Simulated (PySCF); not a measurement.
# BP86/def2-SVP run of [CH3GeO2]− (SMILES O=[C]([O-])[GeH3])

What is the vertical ionisation energy of [CH3GeO2]− at BP86/def2-SVP? Input form: a Python script.

The results are computed with PySCF 2.14.0.

**1. Starting point**

[CH3GeO2]−: 7 atoms, total charge -1, spin state singlet. As SMILES, `O=[C]([O-])[GeH3]`. Geometry: a GFN2-xTB relaxation, a rough one for these elements and not checked as a minimum.

Bond lengths: O1–C2 1.202 Å, C2–O3 1.202 Å, C2–Ge4 2.236 Å, Ge4–H5 1.574 Å, Ge4–H6 1.574 Å, Ge4–H7 1.573 Å. Angles: O1–C2–O3 138.9°, O1–C2–Ge4 110.7°, O3–C2–Ge4 110.4°, C2–Ge4–H5 124.5°, C2–Ge4–H6 123.3°, C2–Ge4–H7 118.9°, H5–Ge4–H6 95.5°, H5–Ge4–H7 93.3°, H6–Ge4–H7 93.5°.

**2. The energy at BP86/def2-SVP**

run.py reads:

```python
# O=[C]([O-])[GeH3]
from pyscf import gto, dft

mol = gto.M(
    atom='''
O    0.654050  -2.146490  -0.073640
C   -0.041260  -1.405530   0.568380
O   -0.786410  -1.451190   1.510340
Ge   0.057070   0.674020  -0.246050
H    1.304120   1.284010  -0.987510
H   -0.247200   1.954710   0.616970
H   -0.940370   1.090480  -1.388490
''',
    charge=-1,
    basis='def2-svp',
    verbose=3,
    max_memory=1860,
)

myscf = dft.RKS(mol, xc='bp86')
myscf.conv_tol = 1e-10
myscf.grids.level = 4
myscf.kernel()
if not myscf.converged:
    myscf = myscf.newton().run(myscf.mo_coeff, myscf.mo_occ)

e_final = myscf.e_tot
print('Final energy', e_final)
```

Started as:

```console
OMP_NUM_THREADS=1 python run.py
```

Standard output:

```text
converged SCF energy = -2267.27444038065
Final energy -2267.2744403806546
```

Run time: 15 s. Hardware: 1 thread of Arm Neoverse V1, shared host; peak memory 0.45 GiB.

**3. Doublet neutral CH3GeO2, same level**

calc.py reads:

```python
from pyscf import gto, dft

mol = gto.Mole()
mol.atom = '''
O      1.235975    -4.056278    -0.139159
C     -0.077970    -2.656067     1.074083
O     -1.486100    -2.742352     2.854129
Ge     0.107847     1.273713    -0.464967
H      2.464430     2.426427    -1.866123
H     -0.467140     3.693867     1.165904
H     -1.777042     2.060709    -2.623866
'''
mol.spin = 1
mol.basis = 'def2-svp'
mol.verbose = 4
mol.unit = 'bohr'
mol.charge = 0
mol.max_memory = 1860
mol.build()

mf = dft.UKS(mol)
mf.xc = 'bp86'
mf.grids.level = 4
mf.conv_tol = 1e-10
mf.kernel()
if not mf.converged:
    mf = mf.newton().run(mf.mo_coeff, mf.mo_occ)

e_final = mf.e_tot
print('E = %.10f Eh' % e_final)
```

Started as:

```console
OMP_NUM_THREADS=1 python calc.py
```

Standard output:

```text
PySCF version 2.14.0

[INPUT] num. atoms = 7
[INPUT] num. electrons = 57
[INPUT] charge = 0
[INPUT] spin (= nelec alpha-beta = 2S) = 1
[INPUT] symmetry False subgroup None
[INPUT] Mole.unit = bohr
[INPUT] Symbol           X                Y                Z      unit          X                Y                Z       unit  Magmom
[INPUT]  1 O      0.654049803267  -2.146489878756  -0.073639771494 AA    1.235975000000  -4.056278000000  -0.139159000000 Bohr   0.0
[INPUT]  2 C     -0.041259947135  -1.405530127077   0.568380246237 AA   -0.077970000000  -2.656067000000   1.074083000000 Bohr   0.0
[INPUT]  3 O     -0.786410253148  -1.451190182721   1.510340023826 AA   -1.486100000000  -2.742352000000   2.854129000000 Bohr   0.0
[INPUT]  4 Ge     0.057070174666   0.674019892853  -0.246049940230 AA    0.107847000000   1.273713000000  -0.464967000000 Bohr   0.0
[INPUT]  5 H      1.304120193908   1.284009872361  -0.987509764374 AA    2.464430000000   2.426427000000  -1.866123000000 Bohr   0.0
[INPUT]  6 H     -0.247199842309   1.954710236569   0.616969826920 AA   -0.467140000000   3.693867000000   1.165904000000 Bohr   0.0
[INPUT]  7 H     -0.940370129248   1.090480241138  -1.388490091708 AA   -1.777042000000   2.060709000000  -2.623866000000 Bohr   0.0

[... 42 lines left out ...]
WARN: HOMO -0.271271875449888 >= LUMO -0.271271875449887
[... 58 lines left out ...]
converged SCF energy = -2267.15806755401  <S^2> = 0.75177795  2S+1 = 2.0017772
E = -2267.1580675540 Eh
```

Wall time 28 s (1 thread of Arm Neoverse V1, shared host); peak memory 0.47 GiB.

**4. Summary of results**

Level: BP86/def2-SVP.

| quantity | value |
| --- | --- |
| singlet [CH3GeO2]−: total energy | -2267.27444 Eh |
| singlet [CH3GeO2]−: HOMO energy | 0.01 eV |
| singlet [CH3GeO2]−: LUMO energy | 4.69 eV |
| singlet [CH3GeO2]−: HOMO–LUMO gap (to an unbound level, set by the basis) | 4.68 eV |
| doublet neutral CH3GeO2: total energy | -2267.15807 Eh |
| doublet neutral CH3GeO2: dipole moment | 1.67 D |
| doublet neutral CH3GeO2: HOMO energy (highest over α and β) | -7.17 eV |
| doublet neutral CH3GeO2: LUMO energy (lowest over α and β) | -6.36 eV |
| doublet neutral CH3GeO2: ⟨S²⟩ | 0.752 |
| vertical detachment energy (to the doublet neutral) | 3.167 eV |

In words: Removing an electron at fixed nuclei costs 3.17 eV (73 kcal/mol). Mulliken charges (singlet [CH3GeO2]−) run from -0.27 on O1 to +0.02 on C2; they depend strongly on the basis. The HOMO (singlet [CH3GeO2]−) lies at positive energy, 0.01 eV, as semi-local functionals often give for anions; only total energies tell whether the electron is bound. Mulliken charges (doublet neutral CH3GeO2) run from -0.12 on O3 to +0.24 on Ge4.
